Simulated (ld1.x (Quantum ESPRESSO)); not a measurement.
# Pseudopotential generation for bromine: TM, PBE

Task: generate the file, and judge it by its errors in other configurations, its logarithmic derivatives, its ghosts and its cutoff.

The numbers are computed with ld1.x (Quantum ESPRESSO) 7.5 (PBE, scalar-relativistic, spin-unpolarised reference atom).

**1. The atom and the settings**

The settings as typed:

* element: bromine (Br, Z = 35)
* type: norm-conserving Troullier–Martins (Kleinman–Bylander form)
* frozen core: [Ar]
* valence charge: 17
* reference configuration: 3d10 4s2 4p5
* partial waves: 4s (bound): rc 1.00 bohr; 4p (bound): rc 1.45 bohr; 3d (bound): rc 0.85 bohr
* local potential: the d channel
* core correction: Bessel-smoothed model core inside 0.90 bohr

The outer shells as boxes (Hund's rule for the drawing; the calculation is spin-unpolarised):

```
[Ar] core
3d [↑↓][↑↓][↑↓][↑↓][↑↓]
4s [↑↓]
4p [↑↓][↑↓][↑ ]
```

An earlier all-electron run gives the scale for the radii.

All-electron outer shells of the reference configuration (PBE, scalar-relativistic, ld1.x):

```csv
shell,level (eV),outermost node (bohr),outermost maximum (bohr)
3s,-238.08,0.23,0.48
3p,-173.49,0.21,0.48
3d,-66.72,–,0.43
4s,-20.13,0.67,1.41
4p,-7.86,0.70,1.66
```

**2. The generation run**

File Br.in:

```
 &input
   title='Br', zed=35., rel=1, dft='PBE', iswitch=3,
   config='[Ar] 3d10 4s2 4p5',
   nld=3, rlderiv=1.60, eminld=-7.0, emaxld=5.0, deld=0.02
 /
 &inputp
   pseudotype=2, tm=.true., lloc=2,
   nlcc=.true., new_core_ps=.true., rcore=0.90,
   file_pseudopw='Br.UPF', file_wfcaegen='ae.wfc', file_wfcncgen='nc.wfc', file_beta='beta', file_chi='chi'
 /
3
4S  1  0   2.00   0.00  1.00  1.00  0.0
4P  2  1   5.00   0.00  1.45  1.45  0.0
3D  3  2  10.00   0.00  0.85  0.85  0.0
 &test
   configts(1)='3d10 4s2 4p5'
 /
```

On the command line:

```
$ ld1.x < Br.in > Br.out
```

Output in Br.out (without the banner and most projector matrices):

```text
     Program LD1 v.7.5
     --------------------------- All-electron run ----------------------------

     Br
     scalar relativistic calculation

     atomic number is 35.00
     dft =PBE   lsd =0 sic =0 latt =0  beta=0.20 tr2=1.0E-14
     Exchange-correlation= PBE
                           (   1   4   3   4   0   0   0)
     mesh =1213 r(mesh) =  98.95369 a.u. xmin = -7.00 dx = 0.01250
     1 Ry =  13.60569312 eV, c = 137.03599908

     n l     nl                  e(Ry)          e(Ha)          e(eV)
     1 0     1S 1( 2.00)      -978.8645      -489.4322    -13318.1300
     2 0     2S 1( 2.00)      -127.3806       -63.6903     -1733.1013
     2 1     2P 1( 6.00)      -112.3470       -56.1735     -1528.5587
     3 0     3S 1( 2.00)       -17.4982        -8.7491      -238.0753
     3 1     3P 1( 6.00)       -12.7514        -6.3757      -173.4923
     3 2     3D 1(10.00)        -4.9037        -2.4519       -66.7184
     4 0     4S 1( 2.00)        -1.4798        -0.7399       -20.1342
     4 1     4P 1( 5.00)        -0.5777        -0.2888        -7.8596

     final scf error:  9.2E-15 reached in  38 iterations

     Etot =   -5212.829535 Ry,   -2606.414768 Ha,  -70924.158959 eV

     Ekin =    5325.613312 Ry,    2662.806656 Ha,   72458.660419 eV
     Encl =  -12569.667307 Ry,   -6284.833654 Ha, -171019.036043 eV
     Eh   =    2215.406330 Ry,    1107.703165 Ha,   30142.138670 eV
     Exc  =    -184.181870 Ry,     -92.090935 Ha,   -2505.922004 eV

     normalization and overlap integrals

     s(1S/1S) =  1.000000  <r> =   0.0427  <r2> =    0.0025  r(max) =   0.0279
     s(2S/2S) =  1.000000  <r> =   0.1895  <r2> =    0.0424  r(max) =   0.1584
     s(2P/2P) =  1.000000  <r> =   0.1654  <r2> =    0.0335  r(max) =   0.1280
     s(3S/3S) =  1.000000  <r> =   0.5514  <r2> =    0.3498  r(max) =   0.4817
     s(3P/3P) =  1.000000  <r> =   0.5641  <r2> =    0.3728  r(max) =   0.4817
     s(3D/3D) =  1.000000  <r> =   0.5904  <r2> =    0.4326  r(max) =   0.4305
     s(4S/4S) =  1.000000  <r> =   1.6749  <r2> =    3.2214  r(max) =   1.4115
     s(4P/4P) =  1.000000  <r> =   2.1055  <r2> =    5.2358  r(max) =   1.6606

     ------------------------ End of All-electron run ------------------------

     --------------------- Generating NC pseudopotential ---------------------

      Generating local pot.: lloc=2, matching radius rcloc =   0.8500

      Computing core charge for nlcc:

       r > 0.90 : true rho core
      Core charge pseudized with two Bessel functions
      Integrated core pseudo-charge :   8.34

      Wfc   4S  rcut= 0.995  Using Troullier-Martins method

      Wfc   4P  rcut= 1.447  Using Troullier-Martins method

     ------------------- End of pseudopotential generation -------------------

     [... the all-electron block is printed once more ...]


     Computing logarithmic derivative in   1.60950
     Computing logarithmic derivative in   1.60950
     Computing the partial wave expansion
     R is outside the sphere for l=    0 j= 0.00
     R is outside the sphere for l=    1 j= 0.00
       no projector for channel:   2

     ---------------------- Testing the pseudopotential ----------------------

     Br
     scalar relativistic calculation

     atomic number is 35.00   valence charge is 17.00
     dft =PBE   lsd =0 sic =0 latt =0  beta=0.20 tr2=1.0E-14
     mesh =1213 r(mesh) =  98.95369 xmin = -7.00 dx = 0.01250

     n l     nl             e AE (Ry)        e PS (Ry)    De AE-PS (Ry)
     3 2     3D   1(10.00)       -4.90371       -4.90379        0.00008
     1 0     4S   1( 2.00)       -1.47984       -1.47979       -0.00004
     2 1     4P   1( 5.00)       -0.57767       -0.57767       -0.00000

     eps = 5.5E-15  iter = 30

     Etot =   -5212.829535 Ry,   -2606.414768 Ha,  -70924.158959 eV
     Etotps =  -326.879343 Ry,    -163.439671 Ha,   -4447.420027 eV

     Ekin =     369.107512 Ry,     184.553756 Ha,    5021.963532 eV
     Encl =    -900.152977 Ry,    -450.076489 Ha,  -12247.205173 eV
     Ehrt =     256.327987 Ry,     128.163993 Ha,    3487.519927 eV
     Ecxc =     -62.890988 Ry,     -31.445494 Ha,    -855.675488 eV
     (Ecc =     -21.252007 Ry,     -10.626004 Ha,    -289.148289 eV)
     Epseu=      10.729124 Ry,       5.364562 Ha,     145.977175 eV

     ---------------------- End of pseudopotential test ----------------------
```

Wall time 1.9 s (1 thread, shared host). (Generation and the later configuration tests together.)

All-electron and pseudo partial waves u(r) = r·R(r), from the program's wave files:

```tsv
r (bohr)	4p AE	4p PS	3d AE	3d PS
0.072	0.1878	0.0029	0.1205	0.0296
0.145	0.1488	0.0116	0.4819	0.2122
0.217	-0.0466	0.0258	0.8526	0.5705
0.290	-0.2262	0.0458	1.1199	0.9916
0.362	-0.3213	0.0708	1.2589	1.2975
0.435	-0.3335	0.1012	1.2962	1.4125
0.507	-0.2831	0.1359	1.2628	1.3667
0.580	-0.1925	0.1756	1.1860	1.2426
0.652	-0.0827	0.2187	1.0881	1.1074
0.725	0.0355	0.2662	0.9801	0.9831
0.798	0.1517	0.3169	0.8717	0.8718
0.870	0.2590	0.3696	0.7695	0.7695
0.942	0.3561	0.4240	0.6745	0.6745
1.015	0.4425	0.4796	0.5870	0.5870
1.088	0.5167	0.5341	0.5086	0.5086
1.160	0.5781	0.5848	0.4403	0.4403
1.232	0.6285	0.6304	0.3802	0.3802
1.305	0.6693	0.6695	0.3270	0.3270
1.378	0.7005	0.7005	0.2807	0.2807
1.450	0.7228	0.7228	0.2411	0.2411
1.522	0.7377	0.7377	0.2068	0.2068
1.595	0.7461	0.7461	0.1769	0.1769
1.668	0.7488	0.7488	0.1511	0.1511
1.740	0.7466	0.7466	0.1292	0.1292
1.812	0.7403	0.7403	0.1104	0.1104
1.885	0.7304	0.7304	0.0941	0.0941
```

**3. Configuration tests**

File Br.test.in:

```
 &input
   title='Br', zed=35., rel=1, dft='PBE', iswitch=2,
   config='[Ar] 3d10 4s2 4p5'
 /
 &test
   file_pseudo='Br.UPF', nconf=8,
   configts(1)='3d10 4s2 4p5',
   configts(2)='3d10 4s2 4p4',
   configts(3)='3d10 4s2 4p3',
   configts(4)='3d10 4s2 4p2',
   configts(5)='3d9 4s2 4p5',
   configts(6)='3d10 4s1 4p6',
   configts(7)='3d10 4s2 4p1',
   configts(8)='3d10 4s2 4p5.3'
 /
```

On the command line:

```
$ ld1.x < Br.test.in > Br.test.out
```

Br.test.out, the pseudopotential blocks:

```text
     ---------------------- Testing the pseudopotential ----------------------

     Br
     scalar relativistic calculation

     atomic number is 35.00   valence charge is 17.00
     dft =PBE   lsd =0 sic =0 latt =0  beta=0.20 tr2=1.0E-14
     mesh =1213 r(mesh) =  98.95369 xmin = -7.00 dx = 0.01250

     n l     nl             e AE (Ry)        e PS (Ry)    De AE-PS (Ry)
     3 2     3D   1(10.00)       -4.90371       -4.90379        0.00008
     1 0     4S   1( 2.00)       -1.47984       -1.47979       -0.00004
     2 1     4P   1( 5.00)       -0.57767       -0.57767       -0.00000

     eps = 5.5E-15  iter = 30

     Etot =   -5212.829535 Ry,   -2606.414768 Ha,  -70924.158959 eV
     Etotps =  -326.879343 Ry,    -163.439671 Ha,   -4447.420027 eV

     Ekin =     369.107512 Ry,     184.553756 Ha,    5021.963532 eV
     Encl =    -900.152977 Ry,    -450.076489 Ha,  -12247.205173 eV
     Ehrt =     256.327987 Ry,     128.163993 Ha,    3487.519927 eV
     Ecxc =     -62.890988 Ry,     -31.445494 Ha,    -855.675488 eV
     (Ecc =     -21.252007 Ry,     -10.626004 Ha,    -289.148289 eV)
     Epseu=      10.729124 Ry,       5.364562 Ha,     145.977175 eV

     ---------------------- End of pseudopotential test ----------------------

     ---------------------- Testing the pseudopotential ----------------------

     Br
     scalar relativistic calculation

     atomic number is 35.00   valence charge is 17.00
     dft =PBE   lsd =0 sic =0 latt =0  beta=0.20 tr2=1.0E-14
     mesh =1213 r(mesh) =  98.95369 xmin = -7.00 dx = 0.01250

     n l     nl             e AE (Ry)        e PS (Ry)    De AE-PS (Ry)
     3 2     3D   1(10.00)       -5.72681       -5.71693       -0.00987  !
     1 0     4S   1( 2.00)       -2.23398       -2.23289       -0.00109
     2 1     4P   1( 4.00)       -1.28406       -1.28363       -0.00043

     eps = 5.8E-15  iter = 26

     Etot =   -5211.906836 Ry,   -2605.953418 Ha,  -70911.604995 eV
     Etotps =  -325.956666 Ry,    -162.978333 Ha,   -4434.866371 eV
     dEtot_ae =       0.922699 Ry
     dEtot_ps =       0.922677 Ry,   Delta E=       0.000023 Ry

     Ekin =     368.652689 Ry,     184.326344 Ha,    5015.775350 eV
     Encl =    -886.552427 Ry,    -443.276213 Ha,  -12062.160259 eV
     Ehrt =     243.322364 Ry,     121.661182 Ha,    3310.569418 eV
     Ecxc =     -62.257046 Ry,     -31.128523 Ha,    -847.050263 eV
     (Ecc =     -21.252007 Ry,     -10.626004 Ha,    -289.148289 eV)
     Epseu=      10.877754 Ry,       5.438877 Ha,     147.999384 eV

     ---------------------- End of pseudopotential test ----------------------

     ---------------------- Testing the pseudopotential ----------------------

     Br
     scalar relativistic calculation

     atomic number is 35.00   valence charge is 17.00
     dft =PBE   lsd =0 sic =0 latt =0  beta=0.20 tr2=1.0E-14
     mesh =1213 r(mesh) =  98.95369 xmin = -7.00 dx = 0.01250

     n l     nl             e AE (Ry)        e PS (Ry)    De AE-PS (Ry)
     3 2     3D   1(10.00)       -6.67274       -6.64728       -0.02546  !
     1 0     4S   1( 2.00)       -3.07502       -3.07226       -0.00276
     2 1     4P   1( 3.00)       -2.07453       -2.07331       -0.00122

     eps = 4.9E-15  iter = 24

     Etot =   -5210.233974 Ry,   -2605.116987 Ha,  -70888.844544 eV
     Etotps =  -324.284321 Ry,    -162.142161 Ha,   -4412.112959 eV
     dEtot_ae =       2.595562 Ry
     dEtot_ps =       2.595022 Ry,   Delta E=       0.000540 Ry

     Ekin =     368.004476 Ry,     184.002238 Ha,    5006.955973 eV
     Encl =    -871.068105 Ry,    -435.534052 Ha,  -11851.485321 eV
     Ehrt =     229.355954 Ry,     114.677977 Ha,    3120.546726 eV
     Ecxc =     -61.537614 Ry,     -30.768807 Ha,    -837.261893 eV
     (Ecc =     -21.252007 Ry,     -10.626004 Ha,    -289.148289 eV)
     Epseu=      10.960967 Ry,       5.480484 Ha,     149.131557 eV

     ---------------------- End of pseudopotential test ----------------------

     ---------------------- Testing the pseudopotential ----------------------

     Br
     scalar relativistic calculation

     atomic number is 35.00   valence charge is 17.00
     dft =PBE   lsd =0 sic =0 latt =0  beta=0.20 tr2=1.0E-14
     mesh =1213 r(mesh) =  98.95369 xmin = -7.00 dx = 0.01250

     n l     nl             e AE (Ry)        e PS (Ry)    De AE-PS (Ry)
     3 2     3D   1(10.00)       -7.72172       -7.67501       -0.04672  !
     1 0     4S   1( 2.00)       -3.98388       -3.97899       -0.00490
     2 1     4P   1( 2.00)       -2.93163       -2.92939       -0.00223

     eps = 4.9E-15  iter = 20

     Etot =   -5207.736308 Ry,   -2603.868154 Ha,  -70854.862071 eV
     Etotps =  -321.787953 Ry,    -160.893976 Ha,   -4378.148133 eV
     dEtot_ae =       5.093227 Ry
     dEtot_ps =       5.091390 Ry,   Delta E=       0.001837 Ry

     Ekin =     367.189978 Ry,     183.594989 Ha,    4995.874157 eV
     Encl =    -854.042716 Ry,    -427.021358 Ha,  -11619.843108 eV
     Ehrt =     214.887035 Ry,     107.443518 Ha,    2923.687059 eV
     Ecxc =     -60.765434 Ry,     -30.382717 Ha,    -826.755852 eV
     (Ecc =     -21.252007 Ry,     -10.626004 Ha,    -289.148289 eV)
     Epseu=      10.943185 Ry,       5.471592 Ha,     148.889611 eV

     ---------------------- End of pseudopotential test ----------------------

     ---------------------- Testing the pseudopotential ----------------------

     Br
     scalar relativistic calculation

     atomic number is 35.00   valence charge is 17.00
     dft =PBE   lsd =0 sic =0 latt =0  beta=0.20 tr2=1.0E-14
     mesh =1213 r(mesh) =  98.95369 xmin = -7.00 dx = 0.01250

     n l     nl             e AE (Ry)        e PS (Ry)    De AE-PS (Ry)
     3 2     3D   1( 9.00)       -6.67139       -6.74225        0.07086  !
     1 0     4S   1( 2.00)       -2.43448       -2.44963        0.01514  !
     2 1     4P   1( 5.00)       -1.41941       -1.40448       -0.01493  !

     eps = 3.8E-15  iter = 28

     Etot =   -5207.064048 Ry,   -2603.532024 Ha,  -70845.715513 eV
     Etotps =  -321.073988 Ry,    -160.536994 Ha,   -4368.434149 eV
     dEtot_ae =       5.765487 Ry
     dEtot_ps =       5.805355 Ry,   Delta E=      -0.039868 Ry

     Ekin =     348.139233 Ry,     174.069616 Ha,    4736.675564 eV
     Encl =    -856.082837 Ry,    -428.041419 Ha,  -11647.600373 eV
     Ehrt =     232.425834 Ry,     116.212917 Ha,    3162.314567 eV
     Ecxc =     -60.576623 Ry,     -30.288312 Ha,    -824.186947 eV
     (Ecc =     -21.252007 Ry,     -10.626004 Ha,    -289.148289 eV)
     Epseu=      15.020406 Ry,       7.510203 Ha,     204.363040 eV

     ---------------------- End of pseudopotential test ----------------------

     ---------------------- Testing the pseudopotential ----------------------

     Br
     scalar relativistic calculation

     atomic number is 35.00   valence charge is 17.00
     dft =PBE   lsd =0 sic =0 latt =0  beta=0.20 tr2=1.0E-14
     mesh =1213 r(mesh) =  98.95369 xmin = -7.00 dx = 0.01250

     n l     nl             e AE (Ry)        e PS (Ry)    De AE-PS (Ry)
     3 2     3D   1(10.00)       -5.01740       -5.03828        0.02088  !
     1 0     4S   1( 1.00)       -1.53798       -1.53924        0.00126
     2 1     4P   1( 6.00)       -0.62168       -0.62128       -0.00040

     eps = 8.4E-15  iter = 31

     Etot =   -5211.920279 Ry,   -2605.960139 Ha,  -70911.787892 eV
     Etotps =  -325.969245 Ry,    -162.984622 Ha,   -4435.037513 eV
     dEtot_ae =       0.909257 Ry
     dEtot_ps =       0.910098 Ry,   Delta E=      -0.000841 Ry

     Ekin =     370.221821 Ry,     185.110911 Ha,    5037.124484 eV
     Encl =    -896.523334 Ry,    -448.261667 Ha,  -12197.821354 eV
     Ehrt =     254.626046 Ry,     127.313023 Ha,    3464.363847 eV
     Ecxc =     -62.750008 Ry,     -31.375004 Ha,    -853.757353 eV
     (Ecc =     -21.252007 Ry,     -10.626004 Ha,    -289.148289 eV)
     Epseu=       8.456229 Ry,       4.228115 Ha,     115.052861 eV

     ---------------------- End of pseudopotential test ----------------------

     ---------------------- Testing the pseudopotential ----------------------

     Br
     scalar relativistic calculation

     atomic number is 35.00   valence charge is 17.00
     dft =PBE   lsd =0 sic =0 latt =0  beta=0.20 tr2=1.0E-14
     mesh =1213 r(mesh) =  98.95369 xmin = -7.00 dx = 0.01250

     n l     nl             e AE (Ry)        e PS (Ry)    De AE-PS (Ry)
     3 2     3D   1(10.00)       -8.86124       -8.78773       -0.07351  !
     1 0     4S   1( 2.00)       -4.94764       -4.94055       -0.00709  !
     2 1     4P   1( 1.00)       -3.84312       -3.84000       -0.00312

     eps = 3.7E-15  iter = 17

     Etot =   -5204.353576 Ry,   -2602.176788 Ha,  -70808.837653 eV
     Etotps =  -318.407374 Ry,    -159.203687 Ha,   -4332.153020 eV
     dEtot_ae =       8.475960 Ry
     dEtot_ps =       8.471969 Ry,   Delta E=       0.003991 Ry

     Ekin =     366.231979 Ry,     183.115989 Ha,    4982.839916 eV
     Encl =    -835.700140 Ry,    -417.850070 Ha,  -11370.279645 eV
     Ehrt =     200.225515 Ry,     100.112758 Ha,    2724.206918 eV
     Ecxc =     -59.967193 Ry,     -29.983597 Ha,    -815.895229 eV
     (Ecc =     -21.252007 Ry,     -10.626004 Ha,    -289.148289 eV)
     Epseu=      10.802465 Ry,       5.401232 Ha,     146.975021 eV

     ---------------------- End of pseudopotential test ----------------------

     ---------------------- Testing the pseudopotential ----------------------

     Br
     scalar relativistic calculation

     atomic number is 35.00   valence charge is 17.00
     dft =PBE   lsd =0 sic =0 latt =0  beta=0.20 tr2=1.0E-14
     mesh =1213 r(mesh) =  98.95369 xmin = -7.00 dx = 0.01250

     n l     nl             e AE (Ry)        e PS (Ry)    De AE-PS (Ry)
     3 2     3D   1(10.00)       -4.68571       -4.68769        0.00198
     1 0     4S   1( 2.00)       -1.27532       -1.27546        0.00014
     2 1     4P   1( 5.30)       -0.38640       -0.38645        0.00005

     eps = 8.5E-15  iter = 32

     Etot =   -5212.973845 Ry,   -2606.486922 Ha,  -70926.122387 eV
     Etotps =  -327.023687 Ry,    -163.511844 Ha,   -4449.383930 eV
     dEtot_ae =      -0.144309 Ry
     dEtot_ps =      -0.144344 Ry,   Delta E=       0.000035 Ry

     Ekin =     369.200900 Ry,     184.600450 Ha,    5023.234146 eV
     Encl =    -903.780997 Ry,    -451.890499 Ha,  -12296.566898 eV
     Ehrt =     259.934259 Ry,     129.967129 Ha,    3536.585756 eV
     Ecxc =     -63.057550 Ry,     -31.528775 Ha,    -857.941680 eV
     (Ecc =     -21.252007 Ry,     -10.626004 Ha,    -289.148289 eV)
     Epseu=      10.679702 Ry,       5.339851 Ha,     145.304747 eV

     ---------------------- End of pseudopotential test ----------------------
```

Energies count from the reference configuration 3d10 4s2 4p5; the error is all-electron less pseudo.

| valence configuration | charge | ΔE all-electron (eV) | error AE − PS (meV) |
| --- | --- | --- | --- |
| 3d10 4s2 4p4 | +1 | 12.554 | +0.3 |
| 3d10 4s2 4p3 | +2 | 35.314 | +7.3 |
| 3d10 4s2 4p2 | +3 | 69.297 | +25 |
| 3d9 4s2 4p5 | +1 | 78.443 | -542 |
| 3d10 4s1 4p6 | 0 | 12.371 | -11 |
| 3d10 4s2 4p1 | +4 | 115.321 | +54 |
| 3d10 4s2 4p5.3 | -0.3 | -1.963 | +0.5 |

**4. Does it scatter like the atom?**

Taken from the files of the generation run. The phase is arctan(r·u′/u) with u = r·R, unwrapped, with energies in Ry. A pole is an energy at which the radial function vanishes at the test radius. The pseudo phase is shifted by a multiple of π to meet the all-electron one at the reference energy. Levels narrower than the energy grid can be missing from the poles. The last column is the largest difference on the grid between −1 and +1 Ry.

| channel | radius (bohr) | reference (Ry) | poles AE | poles PS | window around the reference with phases within 0.05 rad (Ry) | largest difference near zero (rad) |
| --- | --- | --- | --- | --- | --- | --- |
| s | 1.61 | -1.48 | 3.50 | 2.44 | below 2.3 | 0.018 |
| p | 1.61 | -0.58 | none | 4.94 | the whole range | 0.009 |
| d | 1.61 | -4.90 | -4.77 | -4.77 | below 1.5 | 0.025 |

Phases (rad) along the scan:

```tsv
E (Ry)	d AE	d PS	p AE	p PS
-7.00	1.314	1.314	1.299	1.294
-6.48	1.294	1.295	1.284	1.280
-5.96	1.261	1.261	1.268	1.262
-5.44	1.166	1.167	1.247	1.242
-4.92	-1.217	-1.217	1.223	1.218
-4.40	-1.735	-1.735	1.194	1.189
-3.88	-1.799	-1.798	1.157	1.153
-3.36	-1.833	-1.832	1.110	1.105
-2.84	-1.862	-1.861	1.047	1.042
-2.32	-1.891	-1.889	0.958	0.954
-1.80	-1.922	-1.919	0.827	0.824
-1.28	-1.959	-1.955	0.622	0.620
-0.76	-2.005	-1.999	0.297	0.296
-0.24	-2.064	-2.054	-0.157	-0.158
0.28	-2.143	-2.128	-0.604	-0.609
0.80	-2.256	-2.232	-0.919	-0.928
1.32	-2.426	-2.383	-1.117	-1.129
1.84	-2.691	-2.615	-1.246	-1.259
2.36	-3.082	-2.962	-1.333	-1.349
2.88	-3.536	-3.396	-1.397	-1.414
3.40	-3.905	-3.788	-1.445	-1.465
3.92	-4.149	-4.063	-1.484	-1.506
4.44	-4.306	-4.242	-1.516	-1.541
4.96	-4.412	-4.362	-1.543	-1.572
```

**5. Plane-wave convergence, by spherical Bessel functions**

This step uses the generator's waves and projectors in a separate script. Basis: spherical Bessel functions vanishing at 20 bohr, q² up to the cutoff; potential fixed at the reference.

All-electron valence levels (Ry): 4s -1.4798, 4p -0.5777, 3d -4.9037. The lowest levels of each channel (Ry) by cutoff; the last column sums, over occupied levels, occupation times the distance from the level at 400 Ry. A positive value at high cutoff is not a bound level.

```tsv
cutoff (Ry)	s #1	s #2	p #1	p #2	d #1	f #1	Σ f·Δε (mRy)
8	-1.4799	-0.0303	-0.5657	0.0313	0.0696	0.1178	49787.2
18	-2.0545	-0.0564	-0.5724	0.0311	0.0633	0.1178	50839.4
35	-5.0432	-0.4345	-0.5787	0.0310	-0.0688	0.1178	50437.7
55	-15.2258	-1.3574	-5.7185	-0.5774	-0.4443	0.1178	44833.2
90	-22.5652	-1.4731	-15.1388	-0.5776	-1.5402	0.1178	33641.8
140	-25.1009	-1.4743	-20.8816	-0.5777	-3.4916	0.1178	14125.7
230	-26.2087	-1.4780	-23.0633	-0.5777	-4.7999	0.1178	1035.4
400	-26.2559	-1.4796	-23.1525	-0.5777	-4.9031	0.1178	0.0
```

The sum stays within 10 mRy only somewhere over 300 Ry and within 1 mRy only somewhere over 300 Ry. The sum leaves out empty levels, which can need more. Ghost test: ghost states, bound below the all-electron valence or empty levels of the same l: s at -357.2 eV, p at -315.0 eV.

**6. What came out**

| quantity | value |
| --- | --- |
| cutoffs for 10 and 1 mRy, occupied levels | over 300 Ry and over 300 Ry |
| bound ghosts | s at -357.23 eV, p at -315.01 eV |
| largest test error (AE − PS) | -542 meV, for 3d9 4s2 4p5 |
| largest phase difference near zero energy, channels read | 0.025 rad |

In words: A bound ghost (s, p) makes it unfit for use: electrons can fall into a state that the atom doesn't have. The worst unpolarised test, 3d9 4s2 4p5, is off by 542 meV on 78.4 eV; by total energies transferability rates as poor. That test lies far up in energy; among those under 40 eV, nearer to bonding, the largest error is 11 meV. By its cutoff, over 300 Ry for the looser tolerance, it is very hard. Near zero energy the phases of the channels with partial waves agree within 0.025 rad.
